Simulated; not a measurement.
# Be2TeO (ordered alloy on wurtzite lattice): maximally localised Wannier functions, part 3 of 3

Aim: build maximally localised Wannier functions for Be2TeO (ordered alloy on wurtzite lattice) from several sets of trial orbitals, and check spreads and centres, and how well the models interpolate the bands. Plan: PBE, anion s p, 6×6×4; PBE, anion s p, 6×6×2; PBE, anion s p, 12×12×4; PBE, anion p, 6×6×4; PBE, cation s and anion p, disentangled, 6×6×4; r2SCAN, anion s p, 6×6×4; r2SCAN, cation s and anion p, disentangled, 6×6×4; r2SCAN, anion p, 6×6×4 (level, trial orbitals, Wannier mesh).

Plane waves, PAW; no spin-orbit coupling unless a run is so named. The steps go on from the part before.

## (8) r2SCAN, cation s and anion p, disentangled, 6×6×4

The input, input.yaml:

```yaml
crystal:
  lattice:
    - [3.4908807376, 0.0, 0.0]
    - [-1.7454403688, 3.0231914004, 0.0]
    - [0.0, 0.0, 5.5069900077]
  atoms:
    - { symbol: O, position: [0.6666666667, 0.3333333333, -0.0073752455] }
    - { symbol: Te, position: [0.3333333333, 0.6666666667, 0.4975362877] }
    - { symbol: Be, position: [0.6666666667, 0.3333333333, 0.7066496399] }
    - { symbol: Be, position: [0.3333333333, 0.6666666667, 0.0531893179] }
kpoints:
  mp_grid: { grid: [6, 6, 4] }
  band_path:
    path:
      - [[0.0, 0.0, 0.0], [0.5, 5.440010607464e-18, -8.735869912638e-19], [0.3333333333333, 0.3333333333333, -1.185752952577e-18], [0.0, 0.0, 0.0], [-1.183411928924e-35, -6.593125219072e-36, 0.5], [0.5, 5.346673882346e-18, 0.5], [0.3333333333333, 0.3333333333333, 0.5], [-1.183411928924e-35, -6.593125219072e-36, 0.5]]
      - [[0.5, 5.346673882346e-18, 0.5], [0.5, 5.440010607464e-18, -8.735869912638e-19]]
      - [[0.3333333333333, 0.3333333333333, 0.5], [0.3333333333333, 0.3333333333333, -1.185752952577e-18]]
    npoints: 10
hamiltonian:
  xc: r2scan
scf:
  occupations: { method: fermi_dirac, width: 0.02 }
  n_extra_bands: 8
output:
  forces: false
  stress: false
  eigenvalues: true
  wannier:
    kmesh: [6, 6, 4]
    projections:
      - { species: Be, l: s, shell: 2 }
      - { species: O, l: p, shell: 2 }
      - { species: Te, l: p, shell: 5 }
    minimise: true
    write_hr: true
    conv_tol: 1.0e-08
    max_iter: 3000
    disentanglement: { window: [-0.59, 21.41], frozen_window: [2.41, 10.21] }
  write_density: true
  write_potential: true
  elf: true
  volumetric_format: npy
```

The run is started by

```
dft run input.yaml --threads 4 --pin off --max-ram 3686MiB --backend cpu --events-out ev --progress --plain --runs-dir out
```

The log of the run:

```text
Warning: RAYON_NUM_THREADS=4 ignored (pool sized by the plan → 4); use --threads N
scf.n_extra_bands = 8 over 13 filled bands (N_el = 26.0): the run solves 21 bands
Engine: dft, aarch64-unknown-linux-gnu
Pseudopotentials: kind: paw
Pseudopotential: O, paw, valence charge 6, recommended cutoff 500 eV (meta_gga), O.paw
Pseudopotential: Te, paw, valence charge 16, recommended cutoff 500 eV (meta_gga), Te.paw
Pseudopotential: Be, paw, valence charge 2, recommended cutoff 500 eV (meta_gga), Be.paw
Functional definition: r2SCAN
  parameter k0 = 0.174
  parameter k1 = 0.065
  parameter a1 = 4.9479
  exchange = r2scan_x(k0 = k0, k1 = k1, a1 = a1)
  correlation = r2scan_c
Crystal: 4 atoms, lattice volume = 58.119 Å³
Basis set: ecut = 500 eV, 1461 PW (Γ), exchange–correlation on 108×108×180 points (64 copies of the dense FFT grid, shifted against one another)
Bands: 21, of which v1, the nominal top of the filled ones, is band 13 counted from 1 (12 counted from 0)
Symmetry: 6 space group operations
Space group: P3m1 (ITA 156), of the structure as read, at distance tolerance 3.9e-5 Å
k-points: 24 of 144 (time reversal used)
Non-local potential: O, projectors of the file, l = 0: 2, l = 1: 2, l = 2: 1
Non-local potential: Te, projectors of the file, l = 0: 2, l = 1: 2, l = 2: 2, l = 3: 2
Non-local potential: Be, projectors of the file, l = 0: 2, l = 1: 2, l = 2: 1
PAW form: soft (Blöchl's): semilocal exchange-correlation on the pseudo side does not see the compensation charge
PAW frozen core: O, regenerated for the run's functional (the file was generated under x = pbe(κ = 0.804, μ = 0.2195149727645171), c = pbe(β = 0.06672455060314922))
PAW frozen core: Te, regenerated for the run's functional (the file was generated under x = pbe(κ = 0.804, μ = 0.2195149727645171), c = pbe(β = 0.06672455060314922))
PAW frozen core: Be, regenerated for the run's functional (the file was generated under x = pbe(κ = 0.804, μ = 0.2195149727645171), c = pbe(β = 0.06672455060314922))
PAW one-centre angular grid: O, 302 points (default); XC on 160 Gauss nodes
PAW one-centre angular grid: Te, 590 points (default); XC on 160 Gauss nodes
PAW one-centre angular grid: Be, 302 points (default); XC on 255 of its mesh's 2635 points in the sphere
Initial density: superposition of atomic densities (neutral atoms: chi_scale 0, normalization atom), corrected by the library's trained network
Initial wavefunctions: pseudopotential atomic-orbital guess
Functional: x = r2scan, c = r2scan; τ floored in thin density (d = 2e-4 eV/Å³)
SCF iter   1: F=—  HF=-7750.848900 eV  |F-HF|=—  |Δ(HF+E_count)|=         —  Δρ=7.48e-3  dr2=4.44e-2  dr2_τ=9.05e-2  ethr=1.77e-3  ⟨swp⟩=6.1  Hψ=2834  notcnv=0
preconditioner: auto → Kerker (q_TF=auto, 2.386 Å⁻¹)  [metal: Δε(μ)=0.041 eV  Ē_g=12.277 eV  σ=0.020 eV  W_gap=0.46  n_scr=22 (ndim 8)  ℏωp=18.2 eV  f_vac=0.000  D(μ)=1.47/eV (n_scr^D=8)]
SCF iter   2: F=—  HF=-7750.993583 eV  |F-HF|=—  |Δ(HF+E_count)|=   1.45e-1  Δρ=5.78e-3  dr2=3.99e-2  dr2_τ=6.66e-4  ethr=1.71e-4  ⟨swp⟩=2.4  Hψ=1055  notcnv=0  defer=47
SCF iter   3: F=—  HF=-7750.990082 eV  |F-HF|=—  |Δ(HF+E_count)|=   3.50e-3  Δρ=2.49e-3  dr2=8.25e-3  dr2_τ=1.16e-4  ethr=1.54e-4  ⟨swp⟩=2.0  Hψ=600  notcnv=0  defer=47
SCF iter   4: F=—  HF=-7750.989723 eV  |F-HF|=—  |Δ(HF+E_count)|=   3.59e-4  Δρ=4.97e-4  dr2=1.23e-4  dr2_τ=4.74e-6  ethr=3.17e-5  ⟨swp⟩=2.3  Hψ=665  notcnv=0  defer=47
SCF iter   5: F=—  HF=-7750.989794 eV  |F-HF|=—  |Δ(HF+E_count)|=   7.13e-5  Δρ=1.46e-4  dr2=1.66e-5  dr2_τ=2.18e-7  ethr=4.72e-7  ⟨swp⟩=2.1  Hψ=633  notcnv=0  defer=47
SCF iter   6: F=—  HF=-7750.989795 eV  |F-HF|=—  |Δ(HF+E_count)|=   5.49e-7  Δρ=4.15e-5  dr2=3.23e-6  dr2_τ=3.14e-8  ethr=6.38e-8  ⟨swp⟩=2.0  Hψ=778  notcnv=0  defer=47
SCF iter   7: F=—  HF=-7750.989795 eV  |F-HF|=—  |Δ(HF+E_count)|=   6.60e-8  Δρ=1.63e-5  dr2=3.74e-7  dr2_τ=3.85e-9  ethr=1.24e-8  ⟨swp⟩=2.0  Hψ=601  notcnv=0  defer=47
SCF iter   8: F=-7750.989795 eV  HF=-7750.989795 eV  |F-HF|=5.19e-9  |Δ(HF+E_count)|=   3.34e-8  Δρ=4.07e-6  dr2=1.62e-8  dr2_τ=4.44e-10  ethr=3.85e-10  ⟨swp⟩=8.0  Hψ=1809  notcnv=0
SCF 1 converged in 8 iterations: F = -7750.989795 eV  dr2 = 1.62e-8
NSCF: frozen V_eff on 93 k-points
NSCF: frozen V_eff on 26 k-points
the Wannier pass solved 26 of the 144 points of its mesh, and has the states at the others by symmetry: states obtained by the crystal's operations at points that were solved too leave a residual of 2.93e-13 eV (read by the count's bands and the next), within 5.56e-6 eV
NSCF: frozen V_eff on 26 k-points
the Wannier pass solved 26 of the 144 points of its mesh, and has the states at the others by symmetry: states obtained by the crystal's operations at points that were solved too leave a residual of 2.84e-13 eV (read by the count's bands and the next), within 5.56e-6 eV
SCF converged after 8 iterations
Free energy (F): -7750.989795 eV
Harris-Foulkes:  -7750.989795 eV  (|F-HF|=5.19e-9)
Internal energy: -7750.987842 eV  (E = F + TS)
E sigma→0 (E₀):  -7750.988818 eV
Entropy (-TS):   -0.001953 eV (-0.488 meV/atom)
Fermi energy:    9.347621 eV
--- Per-component energies (eV) ---
  E_band       = -273.533047
  E_kinetic    = 395.230342
  E_local      = -1734.583863  (includes V_loc(G=0)·N_el)
  E_nonlocal   = -254.412635
  E_hartree    = 998.891029
  E_xc         = -226.078300
  E_vxc        = -261.921099  (∫ρ·V_xc dr)
  E_paw        = -4968.237689  (= ΣΔE_a)
  E_vpaw       = -431.365046  (= ΣTr[D̂ρ^β])
  E_aug_tail   = 0.000960  (compensation charges beyond the density's cutoff)
  E_vtau       = 15.739747  (kinetic-family band-sum trace: ∫τ·v_τ [+ j·A + Jᵃ·Aᵃ] dr)
  E_ewald      = -1962.026547
  E_core_change = 0.228860  (= ΣΔE_core)
  E_smearing   = -0.001953  (= −TS)
  E_closure    = 0.000000  (closes the sum)
  Σ components = -7750.989795   (vs F -7750.989795, Δ=0.00e0)
--- Band table (eV; the first three rows and the last of 24) ---
  k-point 0: bands = ["-28.9380", "-28.9144", "-28.9144", "-28.8737", "-28.8737", "-12.2918", "-5.1943", "0.9663", "3.7085", "3.7085", "5.5152", "8.4795", "9.4121", "9.4121", "13.9368", "13.9368", "15.2124", "16.1524", "16.1524", "16.1959", "18.3937"]
  k-point 1: bands = ["-28.9381", "-28.9144", "-28.9144", "-28.8737", "-28.8737", "-12.2864", "-5.2767", "1.4960", "3.7228", "3.7228", "4.5028", "9.3711", "9.3711", "9.5388", "14.0803", "14.0803", "14.2132", "15.5690", "15.5690", "15.9916", "18.3791"]
  k-point 2: bands = ["-28.9381", "-28.9144", "-28.9144", "-28.8737", "-28.8737", "-12.2809", "-5.3550", "2.6382", "3.0633", "3.7373", "3.7373", "9.3293", "9.3293", "10.8340", "12.7841", "14.4466", "14.4466", "14.8574", "14.8574", "16.0338", "18.4086"]
  k-point 23: bands = ["-28.9215", "-28.9201", "-28.9195", "-28.8608", "-28.8592", "-12.0120", "-2.7556", "1.4975", "2.0769", "2.1379", "3.6826", "4.0248", "6.2845", "12.1680", "12.3528", "12.4272", "15.2965", "16.1178", "17.5643", "18.5524", "18.9308"]
Wannier search: line search 1 of at most 3000: gauge-dependent spread (as the search counts it) 1.4850496 Å², largest recent change 4.4e0 Å² and fall left 5.7e-2 Å² against conv_tol 1.0e-8 Å², 0 stops escaped
```

It took 9.5 s on 4 threads of Arm Neoverse V2, shared host; peak memory 0.48 GiB.

The windows are typed on the program's own energy scale, on which the last band filled by count tops at 9.41 eV (the bands overlap, so it is not filled everywhere).

The head of wannier.spreads.toml:

```toml
omega_i_ang2 = 14.070093163019777
omega_d_ang2 = 0.0457695157885043
omega_od_ang2 = 1.0506778953737115
omega_total_ang2 = 15.166540574181994
least_projectability = 0.003587924379283374
b_vectors_match_mmn = true
n_iter = 17
converged = true
rejected_fitted_steps = 1
dis_converged = true
dis_n_iter = 4246
dis_n_moved = 0
dis_level_miss = 0.011606547527958717
```

The functions (centres in Å, on-site energies from the highest level of the last filled band):

```csv
n,x,y,z,spread (Å²),on-site (eV),nearest atoms,distance (Å)
1,0.869,1.514,3.578,2.474,0.865,Be3,1.06
2,-0.042,2.040,-0.626,2.349,0.853,Be4,0.92
3,1.674,1.049,-0.047,0.943,-6.080,O1,0.08
4,1.831,1.050,-0.036,0.938,-5.980,O1,0.10
5,1.752,0.913,-0.036,0.938,-5.980,O1,0.10
6,-0.261,2.166,2.240,2.433,-2.321,Te2,0.58
7,0.013,2.008,2.517,2.500,-2.803,Te2,0.22
8,-0.132,2.091,2.957,2.591,-3.984,Te2,0.26
```

Along the path each interpolated band stays within 0.17, 0.07, 0.02, 0.02, 0.06, 0.07, 0.86, 1.27 eV of the nearest computed level, from the lowest band up; bands outside the frozen window needn't match, and between the mesh's points a coarse mesh lets the others stray too.

Misses of an eV or more mean that the model does not follow those bands.

The least projectability is 0.00: some state is hardly reached by the trial orbitals.

## (9) r2SCAN, anion p, 6×6×4

Changes to input.yaml since step 8:

```diff
@@ -22,3 +22,3 @@
   occupations: { method: fermi_dirac, width: 0.02 }
-  n_extra_bands: 8
+  n_extra_bands: 6
 output:
@@ -29,6 +29,3 @@
     kmesh: [6, 6, 4]
-    projections:
-      - { species: Be, l: s, shell: 2 }
-      - { species: O, l: p, shell: 2 }
-      - { species: Te, l: p, shell: 5 }
+    projections: [{ species: O, l: p, shell: 2 }, { species: Te, l: p, shell: 5 }]
     minimise: true
@@ -37,3 +34,2 @@
     max_iter: 3000
-    disentanglement: { window: [-0.59, 21.41], frozen_window: [2.41, 10.21] }
   write_density: true
```

The run is started by

```
dft run input.yaml --threads 4 --pin off --max-ram 3686MiB --backend cpu --events-out ev --progress --plain --runs-dir out
```

The log of the run (excerpt; [...] marks lines left out):

```text
Warning: RAYON_NUM_THREADS=4 ignored (pool sized by the plan → 4); use --threads N
scf.n_extra_bands = 6 over 13 filled bands (N_el = 26.0): the run solves 19 bands
[...]
[... 4 set-up lines as earlier in the session ...]
[...]
Entropy (-TS):   -0.001953 eV (-0.488 meV/atom)
Fermi energy:    9.347590 eV
[...]
--- Band table (eV; the first three rows and the last of 24) ---
  k-point 0: bands = ["-28.9380", "-28.9144", "-28.9144", "-28.8737", "-28.8737", "-12.2920", "-5.1943", "0.9662", "3.7084", "3.7084", "5.5151", "8.4795", "9.4120", "9.4120", "13.9368", "13.9368", "15.2124", "16.1524", "16.1524"]
[...]
Wannier search: line search 1 of at most 3000: gauge-dependent spread (as the search counts it) 0.3191135 Å², largest recent change 7.3e-2 Å² and fall left 1.0e-4 Å² against conv_tol 1.0e-8 Å², 0 stops escaped
```

Wall time 6 s (4 threads of Arm Neoverse V2, shared host); peak memory 0.47 GiB.

wannier.win names the bands that the functions span: combinations of 8-14 (counted from 1; 13 are filled by count, though the bands overlap). Combinations are drawn from entangled bands, so such a model needn't follow any one band.

The head of wannier.spreads.toml:

```toml
omega_i_ang2 = 10.840430555660788
omega_d_ang2 = 0.00731982737321025
omega_od_ang2 = 0.3068125983926043
omega_total_ang2 = 11.154562981426603
least_projectability = 0.6748750281152109
b_vectors_match_mmn = true
n_iter = 43
converged = true
rejected_fitted_steps = 1
```

The functions (centres in Å, on-site energies from the highest level of the last filled band):

```csv
n,x,y,z,spread (Å²),on-site (eV),nearest atoms,distance (Å)
1,1.813,1.047,-0.068,1.083,-6.484,O1,0.08
2,1.678,1.047,-0.068,1.083,-6.483,O1,0.08
3,1.746,0.929,-0.068,1.083,-6.484,O1,0.08
4,0.010,2.009,2.561,2.591,-5.239,Te2,0.18
5,-0.082,1.889,2.949,2.657,-4.061,Te2,0.26
6,0.067,2.151,2.949,2.657,-4.061,Te2,0.26
```

Along the path each interpolated band stays within 0.02, 0.02, 0.01, 0.02, 0.09, 0.07 eV of the nearest computed level, from the lowest band up.

## (10) All runs side by side

```
                                              run  functions  total spread (Å²)  invariant part (Å²)  mean spread (Å²)  largest miss of a band (eV)   time
                            PBE, anion s p, 6×6×4          8             10.315                8.956             1.289                         0.10  3.3 s
                            PBE, anion s p, 6×6×2          8              9.926                8.537             1.241                         0.18  2.7 s
                          PBE, anion s p, 12×12×4          8             11.029                9.690             1.379                         0.03  6.2 s
                              PBE, anion p, 6×6×4          6             11.404               11.075             1.901                         0.09    3 s
   PBE, cation s and anion p, disentangled, 6×6×4          8             16.926               15.406             2.116                         1.17  6.5 s
                         r2SCAN, anion s p, 6×6×4          8             10.053                8.691             1.257                         0.09  6.1 s
r2SCAN, cation s and anion p, disentangled, 6×6×4          8             15.167               14.070             1.896                         1.27  9.5 s
                           r2SCAN, anion p, 6×6×4          6             11.155               10.840             1.859                         0.09    6 s
```

## (11) Summary of results

The summary covers parts 1 to 3.

| quantity | value |
| --- | --- |
| total spread, PBE, anion s p, 6×6×4 | 10.32 Å² over 8 functions |
| total spread, PBE, anion s p, 6×6×2 | 9.93 Å² over 8 functions |
| total spread, PBE, anion s p, 12×12×4 | 11.03 Å² over 8 functions |
| total spread, PBE, anion p, 6×6×4 | 11.40 Å² over 6 functions |
| total spread, PBE, cation s and anion p, disentangled, 6×6×4 | 16.93 Å² over 8 functions |
| total spread, r2SCAN, anion s p, 6×6×4 | 10.05 Å² over 8 functions |
| total spread, r2SCAN, cation s and anion p, disentangled, 6×6×4 | 15.17 Å² over 8 functions |
| total spread, r2SCAN, anion p, 6×6×4 | 11.15 Å² over 6 functions |
| centres of the first set | 0.39 to 0.81 Å from the nearest atom |

With PBE, anion s p, 6×6×4 the 8 functions move off the atoms, with a mean spread of 1.29 Å²; 87 % of the total is gauge invariant. The total spread goes from 9.93 Å² on 6×6×2 to 11.03 Å² on 12×12×4: finite differences in k understate it on coarse meshes, while the largest miss of a band goes from 0.18 to 0.03 eV. On one set and mesh the functional gives 10.32 (PBE), 10.05 (r2SCAN) Å². The disentangled models miss some band by up to 1.3 eV, which may lie outside their frozen windows.
